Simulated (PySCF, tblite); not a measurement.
**CH₁₃BN₂Si₃: geometry, infrared bands and NMR shifts**

What infrared bands and NMR shifts should CH₁₃BN₂Si₃ (`NB(C[SiH3])N([SiH3])[SiH3]`) show?

The runs use tblite 0.8.0 and PySCF 2.14.0, with density-fitted response routines of our own; the level of theory stands in each step. All values are computed, except where a source is named. Atoms are numbered from 0 throughout.

## 1. Starting geometry

20 atoms, charge 0, multiplicity 1; geometry from: force field or distance geometry start.

Bonds of the start (Å): N0–B1 1.52, B1–C2 1.60, C2–Si3 1.85, B1–N4 1.54, N4–Si5 1.79, N4–Si6 1.80, N0–H7 1.04, N0–H8 1.04, C2–H9 1.10, C2–H10 1.11, Si3–H11 1.47, Si3–H12 1.48, Si3–H13 1.47, Si5–H14 1.48, Si5–H15 1.46, Si5–H16 1.48, Si6–H17 1.48, Si6–H18 1.46, Si6–H19 1.47.

## 2. Relaxing the molecule with GFN2-xTB

Job settings and geometry (Å):

```
{"job": {"kind": "relax", "xc": "GFN2-xTB", "basis": "xTB"}, "charge": 0, "multiplicity": 1}
N     -0.543700    -1.180300    -1.513100
B      0.131000    -0.134600    -0.638200
C      1.704100     0.133000    -0.796400
Si     2.603700    -0.306400     0.760900
N     -0.661300     0.666400     0.406600
Si    -1.447600    -0.459600     1.553900
Si    -1.946500     1.591900    -0.450700
H     -0.378600    -0.895700    -2.501000
H     -0.060000    -2.091400    -1.355100
H      2.092600    -0.475100    -1.630000
H      1.853100     1.208900    -1.027200
H      2.096100     0.501900     1.883600
H      2.378700    -1.734800     1.081500
H      4.046400    -0.066200     0.586400
H     -2.191900     0.318500     2.566100
H     -2.369400    -1.356200     0.858500
H     -0.411200    -1.256400     2.238400
H     -2.867500     0.660700    -1.132400
H     -1.337400     2.493700    -1.429700
H     -2.695900     2.392300     0.534800
```

The run is started by

```
> OMP_NUM_THREADS=1 python probes_run.py task.json out
```

The driver reads the jobs from task.json and runs them one after another.

What it wrote:

```text
step      E/eV     max force
  0    -573.65630    2.221
  1    -573.82815    1.582
  2    -573.94075    0.652
  3    -573.96671    0.438
  4    -573.99426    0.380
  5    -574.01027    0.366
  6    -574.03552    0.406
  7    -574.06466    0.563
  8    -574.09393    0.551
  9    -574.11246    0.356
 10    -574.12642    0.282
 11    -574.13651    0.256
 12    -574.14686    0.308
 13    -574.15845    0.294
 14    -574.16959    0.340
 15    -574.18016    0.333
 16    -574.18999    0.267
 17    -574.19956    0.229
 18    -574.21024    0.257
 19    -574.22002    0.315
 20    -574.22682    0.219
 21    -574.23167    0.145
 22    -574.23609    0.178
 23    -574.24100    0.196
 24    -574.24614    0.173
 25    -574.25045    0.150
 26    -574.25410    0.142
 27    -574.25814    0.209
 28    -574.26205    0.204
 29    -574.26463    0.094
 30    -574.26618    0.089
 31    -574.26762    0.115
 32    -574.26974    0.176
 33    -574.27274    0.167
 34    -574.27604    0.133
 35    -574.27913    0.129
 36    -574.28271    0.201
 37    -574.28841    0.307
 38    -574.29862    0.363
 39    -574.31421    0.455
 40    -574.33868    0.536
 41    -574.33817    1.443
 42    -574.39493    1.367
 43    -574.44414    0.833
 44    -574.49978    0.987
 45    -574.53825    0.575
 46    -574.59566    1.476
 47    -574.66059    0.839
 48    -574.69349    1.815
 49    -574.76199    0.714
 50    -574.82359    0.498
 51    -574.87589    1.475
 52    -574.93623    0.912
 53    -574.98301    0.504
 54    -575.00955    0.384
 55    -575.03253    0.643
 56    -575.04914    0.538
 57    -575.06356    0.294
 58    -575.07244    0.266
 59    -575.08031    0.214
 60    -575.08464    0.184
 61    -575.08896    0.169
 62    -575.09250    0.121
 63    -575.09576    0.114
 64    -575.09836    0.126
 65    -575.10023    0.093
 66    -575.10164    0.091
 67    -575.10298    0.091
 68    -575.10434    0.104
 69    -575.10545    0.099
 70    -575.10631    0.066
 71    -575.10705    0.065
 72    -575.10799    0.084
 73    -575.10922    0.092
 74    -575.11052    0.074
 75    -575.11156    0.054
 76    -575.11236    0.058
 77    -575.11310    0.066
 78    -575.11376    0.049
 79    -575.11429    0.051
 80    -575.11472    0.049
 81    -575.11512    0.053
 82    -575.11557    0.051
 83    -575.11601    0.039
 84    -575.11638    0.038
 85    -575.11672    0.049
 86    -575.11718    0.062
 87    -575.11791    0.086
 88    -575.11896    0.091
 89    -575.12005    0.086
 90    -575.12079    0.067
 91    -575.12127    0.048
 92    -575.12176    0.063
 93    -575.12253    0.085
 94    -575.12371    0.088
 95    -575.12507    0.082
 96    -575.12622    0.059
 97    -575.12709    0.063
 98    -575.12795    0.102
 99    -575.12946    0.137
100    -575.13217    0.154
101    -575.13570    0.150
102    -575.13867    0.116
103    -575.14094    0.087
104    -575.14189    0.154
105    -575.14310    0.103
106    -575.14393    0.093
107    -575.14552    0.087
108    -575.14695    0.113
109    -575.14929    0.168
110    -575.15215    0.158
111    -575.15493    0.079
112    -575.15639    0.094
113    -575.15729    0.098
114    -575.15861    0.090
115    -575.16051    0.074
116    -575.16174    0.086
117    -575.16253    0.053
118    -575.16316    0.047
119    -575.16370    0.052
120    -575.16420    0.048
121    -575.16463    0.067
122    -575.16498    0.040
123    -575.16530    0.040
124    -575.16565    0.043
125    -575.16604    0.041
126    -575.16645    0.047
127    -575.16689    0.055
128    -575.16734    0.044
129    -575.16776    0.041
130    -575.16813    0.040
131    -575.16855    0.047
132    -575.16916    0.063
133    -575.17008    0.069
134    -575.17126    0.079
135    -575.17237    0.070
136    -575.17310    0.048
137    -575.17346    0.046
138    -575.17371    0.040
139    -575.17398    0.039
140    -575.17439    0.035
141    -575.17469    0.038
142    -575.17517    0.038
143    -575.17548    0.029
144    -575.17567    0.028
145    -575.17580    0.027
146    -575.17596    0.030
147    -575.17619    0.034
148    -575.17647    0.052
149    -575.17681    0.060
150    -575.17721    0.049
151    -575.17764    0.054
152    -575.17801    0.049
153    -575.17832    0.037
154    -575.17865    0.041
155    -575.17906    0.052
156    -575.17952    0.070
157    -575.17998    0.086
158    -575.18046    0.069
159    -575.18105    0.041
160    -575.18158    0.056
161    -575.18235    0.074
162    -575.18337    0.080
163    -575.18475    0.089
164    -575.18626    0.093
165    -575.18073    0.266
166    -575.18762    0.077
167    -575.18815    0.067
168    -575.18966    0.112
169    -575.19061    0.073
170    -575.19242    0.084
171    -575.19520    0.128
172    -575.19775    0.098
173    -575.19891    0.094
174    -575.19998    0.054
175    -575.20050    0.055
176    -575.20120    0.075
177    -575.20165    0.096
178    -575.20240    0.081
179    -575.20302    0.050
180    -575.20366    0.037
181    -575.20390    0.047
182    -575.20434    0.051
183    -575.20478    0.038
184    -575.20507    0.039
185    -575.20527    0.027
186    -575.20546    0.034
187    -575.20564    0.031
188    -575.20580    0.037
189    -575.20596    0.033
190    -575.20613    0.034
191    -575.20633    0.033
192    -575.20649    0.031
193    -575.20661    0.019
194    -575.20668    0.020
195    -575.20677    0.024
196    -575.20687    0.025
197    -575.20699    0.028
198    -575.20711    0.028
199    -575.20723    0.025
200    -575.20736    0.022
201    -575.20748    0.020
202    -575.20757    0.018
203    -575.20763    0.020
204    -575.20768    0.016
205    -575.20774    0.014
206    -575.20780    0.021
207    -575.20792    0.031
208    -575.20806    0.034
209    -575.20823    0.026
210    -575.20839    0.025
211    -575.20853    0.028
212    -575.20867    0.031
213    -575.20884    0.036
214    -575.20907    0.036
215    -575.20935    0.045
216    -575.20971    0.052
217    -575.21017    0.062
218    -575.21069    0.061
219    -575.21129    0.062
220    -575.21167    0.038
221    -575.21197    0.039
222    -575.21232    0.047
223    -575.21275    0.041
224    -575.21313    0.041
225    -575.21344    0.053
226    -575.21371    0.048
227    -575.21401    0.037
228    -575.21420    0.022
229    -575.21431    0.022
230    -575.21438    0.020
231    -575.21445    0.017
232    -575.21451    0.016
233    -575.21455    0.012
234    -575.21458    0.011
235    -575.21460    0.014
236    -575.21463    0.011
237    -575.21465    0.007
```

Along the way: (not every step is listed)

| step | energy from step 0 (eV) | largest force (eV/Å) |
| --- | --- | --- |
| 0 | 0.0000 | 2.2214 |
| 1 | -0.1719 | 1.5825 |
| 2 | -0.2844 | 0.6516 |
| 3 | -0.3104 | 0.4381 |
| 4 | -0.3380 | 0.3803 |
| 5 | -0.3540 | 0.3663 |
| 6 | -0.3792 | 0.4058 |
| 7 | -0.4084 | 0.5627 |
| 8 | -0.4376 | 0.5514 |
| 30 | -0.6099 | 0.0889 |
| 52 | -1.2799 | 0.9123 |
| 74 | -1.4542 | 0.0744 |
| 96 | -1.4699 | 0.0592 |
| 118 | -1.5069 | 0.0474 |
| 140 | -1.5181 | 0.0347 |
| 162 | -1.5271 | 0.0801 |
| 184 | -1.5488 | 0.0389 |
| 206 | -1.5515 | 0.0209 |
| 228 | -1.5579 | 0.0221 |
| 232 | -1.5582 | 0.0164 |
| 233 | -1.5583 | 0.0124 |
| 234 | -1.5583 | 0.0110 |
| 235 | -1.5583 | 0.0136 |
| 236 | -1.5583 | 0.0109 |
| 237 | -1.5584 | 0.0067 |

Distances of close pairs at the start and the end, largest changes first:

| bond | before (Å) | after (Å) | change (Å) |
| --- | --- | --- | --- |
| N0–B1 | 1.521 | 1.397 | -0.124 |
| B1–N4 | 1.537 | 1.448 | -0.088 |
| N4–Si6 | 1.801 | 1.741 | -0.060 |
| N4–Si5 | 1.790 | 1.741 | -0.048 |
| C2–Si3 | 1.851 | 1.897 | +0.045 |
| N0–H8 | 1.044 | 1.005 | -0.039 |
| N0–H7 | 1.041 | 1.005 | -0.037 |
| B1–C2 | 1.604 | 1.582 | -0.021 |

The final coordinates are the input of the step that follows.

## 3. Vibrational analysis with GFN2-xTB

Job settings and geometry (Å):

```
{"job": {"kind": "ir", "xc": "GFN2-xTB", "basis": "xTB"}, "charge": 0, "multiplicity": 1}
N     -0.015143    -1.837725    -1.029483
B      0.070551    -0.492370    -0.662276
C      1.432267     0.270313    -0.921444
Si     2.531051     0.192148     0.622516
N     -1.040868     0.146251     0.011600
Si    -2.123031    -0.820578     0.973711
Si    -1.262787     1.869131    -0.108490
H     -0.835655    -2.401603    -0.895250
H      0.742828    -2.338507    -1.459184
H      1.980672    -0.167257    -1.758044
H      1.272040     1.319722    -1.166612
H      1.858384     0.739806     1.803652
H      2.917152    -1.197462     0.904769
H      3.760352     0.963951     0.386057
H     -2.754941     0.046372     1.966626
H     -3.159535    -1.441350     0.130602
H     -1.344432    -1.866568     1.645203
H     -2.645964     2.162247     0.270882
H     -1.051916     2.283943    -1.500090
H     -0.336175     2.580215     0.782218
```

What it wrote:

```text
mode    cm-1     km/mol
  1      29.6      0.17
  2      51.4      0.29
  3      85.0      0.87
  4      91.8      0.02
  5     115.9      1.35
  6     123.3      0.19
  7     189.3      0.53
  8     208.9      3.19
  9     237.7      0.52
 10     320.7      0.78
 11     363.7      0.91
 12     475.7     71.46
 13     488.6     16.04
 14     497.6     22.05
 15     513.7     26.68
 16     525.4     16.77
 17     567.2      4.28
 18     570.1     15.23
 19     573.5      8.12
 20     594.3    182.23
 21     609.6    102.60
 22     742.0      1.66
 23     755.0     13.71
 24     779.8     19.08
 25     782.6    133.41
 26     787.1     78.79
 27     789.2     60.86
 28     795.6    234.95
 29     799.1    242.70
 30     802.8    566.41
 31     805.1    927.82
 32     827.1     81.05
 33     841.8    232.13
 34     922.1     52.24
 35     998.1    344.29
 36    1023.2     56.96
 37    1129.8     99.60
 38    1212.2    498.46
 39    1336.0    306.04
 40    1470.0      2.73
 41    1534.0    144.15
 42    2159.0    358.20
 43    2195.3    362.20
 44    2201.4    305.97
 45    2211.2    359.24
 46    2213.7    335.30
 47    2220.6    317.99
 48    2242.3    222.40
 49    2247.5    237.69
 50    2264.2    497.52
 51    2960.8     64.07
 52    2990.7     36.48
 53    3501.1      0.68
 54    3540.9      4.40
```

Which atoms move in the most intense modes:

| cm⁻¹ | km/mol | atoms |
| --- | --- | --- |
| 803 | 566.4 | H17 23 %, H13 19 %, H18 19 %, H11 11 % |
| 805 | 927.8 | H17 14 %, H11 13 %, H18 12 % |
| 998 | 344.3 | N4 75 %, Si6 10 % |
| 1212 | 498.5 | B1 61 %, N4 21 % |
| 2159 | 358.2 | H15 95 % |
| 2195 | 362.2 | H19 85 % |
| 2211 | 359.2 | H18 46 %, H12 17 %, H13 15 %, H16 12 % |
| 2264 | 497.5 | H14 83 %, H17 12 % |

## 4. NMR shieldings: PBE0/pcSseg-1

The job, as its differences from that of step 3:

```diff
@@ -1,2 +1,2 @@
-{"job": {"kind": "ir", "xc": "GFN2-xTB", "basis": "xTB"}, "charge": 0, "multiplicity": 1}
+{"job": {"kind": "nmr", "xc": "PBE0", "basis": "pcSseg-1"}, "charge": 0, "multiplicity": 1}
 N     -0.015143    -1.837725    -1.029483
```

Method: GIAO PBE0/pcSseg-1 NMR shielding, non-relativistic, gas phase.

What it wrote:

```text
coarse grid: 17232 points
cycle   1  E = -1048.1207855139  dE =  3.862e-01  |g| = 6.077e-01  |ddm| = 3.915e+00
cycle   2  E = -1048.0451794721  dE =  7.561e-02  |g| = 8.269e-01  |ddm| = 1.253e+00
cycle   3  E = -1048.2032537906  dE = -1.581e-01  |g| = 8.886e-02  |ddm| = 8.500e-01
cycle   4  E = -1048.2046168641  dE = -1.363e-03  |g| = 4.365e-02  |ddm| = 1.026e-01
cycle   5  E = -1048.2050329036  dE = -4.160e-04  |g| = 7.583e-03  |ddm| = 3.877e-02
cycle   6  E = -1048.2050445028  dE = -1.160e-05  |g| = 2.228e-03  |ddm| = 8.140e-03
cycle   7  E = -1048.2050456402  dE = -1.137e-06  |g| = 4.925e-04  |ddm| = 2.109e-03
final grid: 150016 points
cycle   8  E = -1048.2359631833  dE = -2.644e-05  |g| = 7.739e-03  |ddm| = 2.351e-02
cycle   9  E = -1048.2359521109  dE =  1.107e-05  |g| = 1.040e-02  |ddm| = 1.514e-02
cycle  10  E = -1048.2359766894  dE = -2.458e-05  |g| = 7.956e-04  |ddm| = 8.928e-03
cycle  11  E = -1048.2359768027  dE = -1.133e-07  |g| = 2.966e-04  |ddm| = 7.958e-04
cycle  12  E = -1048.2359768216  dE = -1.892e-08  |g| = 4.998e-05  |ddm| = 2.626e-04
cycle  13  E = -1048.2359768220  dE = -3.990e-10  |g| = 2.361e-05  |ddm| = 6.080e-05
converged SCF energy = -1048.2359768220

GIAO shielding tensors (ppm)
atom      isotropic    diamagn.    paramagn.     s11        s22        s33       span
  0 N      179.104     318.928    -139.825    116.989    198.655    221.667    104.678
  1 B       66.540     193.955    -127.415     42.852     52.296    104.473     61.621
  2 C      186.517     259.513     -72.996    176.989    182.934    199.629     22.640
  3 Si     420.344     880.494    -460.150    390.960    398.852    471.220     80.260
  4 N      238.612     331.750     -93.139    175.293    267.094    273.448     98.155
  5 Si     403.091     880.975    -477.885    355.489    381.138    472.645    117.156
  6 Si     401.404     881.141    -479.737    362.183    377.194    464.835    102.653
  7 H       28.854      33.018      -4.164     22.601     27.025     36.935     14.334
  8 H       28.546      32.421      -3.874     22.712     26.916     36.010     13.298
  9 H       31.559      32.694      -1.135     27.239     29.089     38.349     11.110
 10 H       31.259      34.400      -3.141     26.621     30.145     37.010     10.389
 11 H       27.745      30.378      -2.633     24.005     27.316     31.915      7.910
 12 H       27.817      29.736      -1.920     24.328     26.256     32.866      8.539
 13 H       27.558      28.806      -1.248     24.152     24.901     33.620      9.468
 14 H       27.035      29.889      -2.855     23.367     25.752     31.985      8.619
 15 H       26.832      29.766      -2.934     23.360     24.310     32.827      9.467
 16 H       26.946      30.698      -3.752     23.417     25.879     31.541      8.124
 17 H       27.047      29.816      -2.769     23.272     25.923     31.946      8.673
 18 H       26.979      30.389      -3.410     23.489     25.350     32.097      8.608
 19 H       26.875      30.960      -4.085     23.084     25.631     31.912      8.828
```

Wall time 43 s (1 thread of Arm Neoverse V2, shared host); peak memory 0.92 GiB.

Shifts follow as δ = σ(reference) − σ, with reference shieldings (ppm) from runs at the same level and on the same kind of geometry: 1H TMS 31.72, 13C TMS 186.9, 29Si TMS 349.2, 15N NH3 267.7, 11B BF3·OEt2 100.1. The references are single molecules in the gas phase, so shifts against H2O, NH3, PH3, H3PO4 or CFCl3 are not on the usual liquid scales and can be off by tens of ppm. Atoms listed in one row are averaged.

| atoms | environment | σ (ppm) | δ (ppm) | δ scaled to CDCl3 |
| --- | --- | --- | --- | --- |
| C2 | sp3 CH2 bonded to B and Si | 186.5 | 0.4 | -1.5 |
| H14, H15, H16, H17, H18, H19 | hydrogen on a silicon bonded to N | 26.95 | 4.76 | – |
| H11, H12, H13 | hydrogen on a silicon bonded to C | 27.71 | 4.01 | – |
| H7, H8 | hydrogen on a nitrogen bonded to B | 28.70 | 3.02 | – |
| H9, H10 | hydrogen on an sp3 CH2 bonded to B and Si | 31.41 | 0.31 | 0.40 |
| N0 | nitrogen bonded to B, 2 H | 179.1 | 88.6 | – |
| N4 | nitrogen bonded to B, 2 Si | 238.6 | 29.1 | – |
| B1 | boron bonded to C, 2 N | 66.5 | 33.5 | – |
| Si5, Si6 | silicon bonded to N, 3 H | 402.2 | -53.1 | – |
| Si3 | silicon bonded to C, 3 H | 420.3 | -71.2 | – |

The scaled column applies a straight-line fit of computed shieldings to shifts measured in CDCl3 (root-mean-square error 0.16 ppm for H, 1.9 ppm for C).

Charges from the same density, by scheme (e):

| atoms | Mulliken | IAO | Hirshfeld | ESP fit |
| --- | --- | --- | --- | --- |
| N0 | -0.46 | -0.57 | -0.25 | -1.00 |
| B1 | 0.64 | 0.29 | 0.17 | 0.49 |
| C2 | -0.77 | -0.68 | -0.23 | -0.45 |
| Si3 | 0.47 | 0.62 | 0.31 | 0.42 |
| N4 | -0.97 | -0.82 | -0.31 | -0.41 |
| Si5, Si6 | 0.58 | 0.74 | 0.35 | 0.43 |

Mayer bond orders: N0–B1 1.29, B1–C2 0.97, C2–Si3 0.91, B1–N4 0.97, N4–Si5 0.91, N4–Si6 0.91.

## 5. Results

| quantity | value |
| --- | --- |
| strongest single infrared mode (GFN2-xTB) | 805 cm⁻¹, 928 km/mol |
| zero-point energy (GFN2-xTB) | 84.8 kcal/mol |
| 13C shifts against TMS (PBE0/pcSseg-1) | 0.4 ppm |
| 1H shifts against TMS (PBE0/pcSseg-1, means over atoms taken as alike) | 4.76, 4.01, 3.02, 0.31 ppm |
| 15N shifts against NH3 (PBE0/pcSseg-1) | 88.6, 29.1 ppm |
| 11B shifts against BF3·OEt2 (PBE0/pcSseg-1) | 33.5 ppm |
| 29Si shifts against TMS (PBE0/pcSseg-1, means over atoms taken as alike) | -53.1, -71.2 ppm |

In words: Relaxing lowered the energy by 1.558 eV in 237 steps; the close pair that moved most is N0–B1, from 1.521 to 1.397 Å. All 54 modes are real, so the xTB geometry is a minimum. GFN2-xTB is a fitted tight-binding method: band positions and strengths are rough. Its intensities can rank the bands wrongly.
